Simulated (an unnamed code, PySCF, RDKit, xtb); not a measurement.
**Which structure has the formula Si3H4Cl2?**

Only the formula Si3H4Cl2 is given. Aim: find the structure of lowest free energy at 1000 K, then its properties.

The funnel: GFN2-xTB relaxations, single points with a density functional, relaxations at r2SCAN-D4/def2-SVP, harmonic vibrations, and a last energy at a higher level. All values are calculated.

7 further runs of the same task are left out: 7 set aside as unsound or not needed.

## (1) Possible bonding patterns

All bonding patterns within simple valence rules are listed by program: one Lewis structure each, at most two rings and one unusual centre or charged pair. O–O, O–halogen and N–halogen bonds and N–N–N chains are not drawn. That gives 26 candidates.

c026 [SiH3][SiH]=[Si](Cl)Cl; c049 [SiH][Si@H](Cl)[SiH2]Cl (triplet); c116 Cl/[SiH]=[SiH]/[SiH2]Cl; c167 [SiH][SiH2][SiH](Cl)Cl (triplet); c213 [SiH3][Si][SiH](Cl)Cl (triplet); c224 [SiH][Si@H](Cl)[SiH2]Cl; c240 Cl[Si]1(Cl)[SiH2][SiH2]1; c275 Cl[Si][SiH2][SiH2]Cl (triplet); c299 Cl[Si@@H]1[SiH2][Si@@H]1Cl; c325 [SiH2]=[Si-]([SiH2+])(Cl)Cl; c327 [SiH3][Si@H](Cl)[Si]Cl; c340 [SiH3][Si@H](Cl)[Si]Cl (triplet); c341 [SiH2]=[SiH][SiH](Cl)Cl; c382 Cl[SiH2][Si][SiH2]Cl; c467 [SiH][Si]([SiH3])(Cl)Cl; c483 [SiH3][Si][SiH](Cl)Cl; c582 [SiH][SiH2][SiH](Cl)Cl; c645 Cl[Si][SiH2][SiH2]Cl; c681 [SiH3]/[Si](Cl)=[SiH]\Cl; c724 Cl[Si@H]1[SiH2][Si@@H]1Cl; c763 [SiH2]=[Si](Cl)[SiH2]Cl; c770 [SiH2+][Si@H-](Cl)=[SiH]Cl; c860 [SiH3]/[Si](Cl)=[SiH]/Cl; c868 Cl/[SiH]=[SiH]\[SiH2]Cl; c936 [SiH][Si]([SiH3])(Cl)Cl (triplet); c958 Cl[SiH2][Si][SiH2]Cl (triplet).

Candidates are built by distance geometry, with a force field where one applies, in up to four conformers (letters a to d). 15 starts with atoms placed at random are added, to find patterns that the rules miss.

**Question.** With final energies at CCSD(T)/def2-SVP + MP2/def2-TZVPP - MP2/def2-SVP, which structure will this search put lowest in free energy, and by what margin?

| quantity | value |
| --- | --- |
| lowest structure found | [SiH3][Si@H](Cl)[Si]Cl, singlet, C1 |
| next finalist | Cl/[SiH]=[SiH]\[SiH2]Cl, singlet, 2.8 kcal/mol higher in G |
| share at equilibrium, among the finalists | 63.3 % |
| harmonic wavenumbers, lowest and highest (r2SCAN-D4/def2-SVP) | 41 and 2233 cm⁻¹ |
| rotational constants, same geometry | 0.06595, 0.03051, 0.02234 cm⁻¹ |
| dipole moment (PBE0/def2-TZVPD) | 0.69 D |
| HOMO energy (PBE0/def2-TZVPD) | -6.70 eV |
| LUMO energy (PBE0/def2-TZVPD) | -3.52 eV |
| HOMO–LUMO gap (PBE0/def2-TZVPD) | 3.18 eV |
| lowest excitation (TD-CAM-B3LYP/def2-SVPD) | 1.89 eV (f = 0.002) |
| strongest of the states computed, same level | 5.90 eV (f = 0.162) |
| lowest triplet excitation, same level, Tamm-Dancoff | 1.05 eV |
| vertical ionisation energy | 8.39 eV |
| vertical electron affinity | 1.92 eV |
| vertical triplet less singlet | +1.01 eV |

The search ends on `[SiH3][Si@H](Cl)[Si]Cl`. The margin, 2.8 kcal/mol, is modest. The thermal terms turn the order: in electronic energy alone `Cl[Si][SiH2][SiH2]Cl` is lowest. HF/def2-SVP already puts its bonding pattern lowest among the structures in one piece; GFN2-xTB favours the singlet Cl[SiH2][Si][SiH2]Cl (c382b, not a finalist); HF/STO-3G, r2SCAN-D4/def2-SVP, relaxed and MP2/def2-SVP favour the singlet Cl[Si][SiH2][SiH2]Cl; r2SCAN-D4/def2-SVP favours the singlet [SiH3]/[Si](Cl)=[SiH]/Cl (c860a, not a finalist). 40 minima inside the window were never screened. Lowest found is not proven lowest: the search is finite, and each finalist counts with one conformer. Patterns outside the rules of the enumeration were met only by chance.

One program was a development build of the unnamed code.
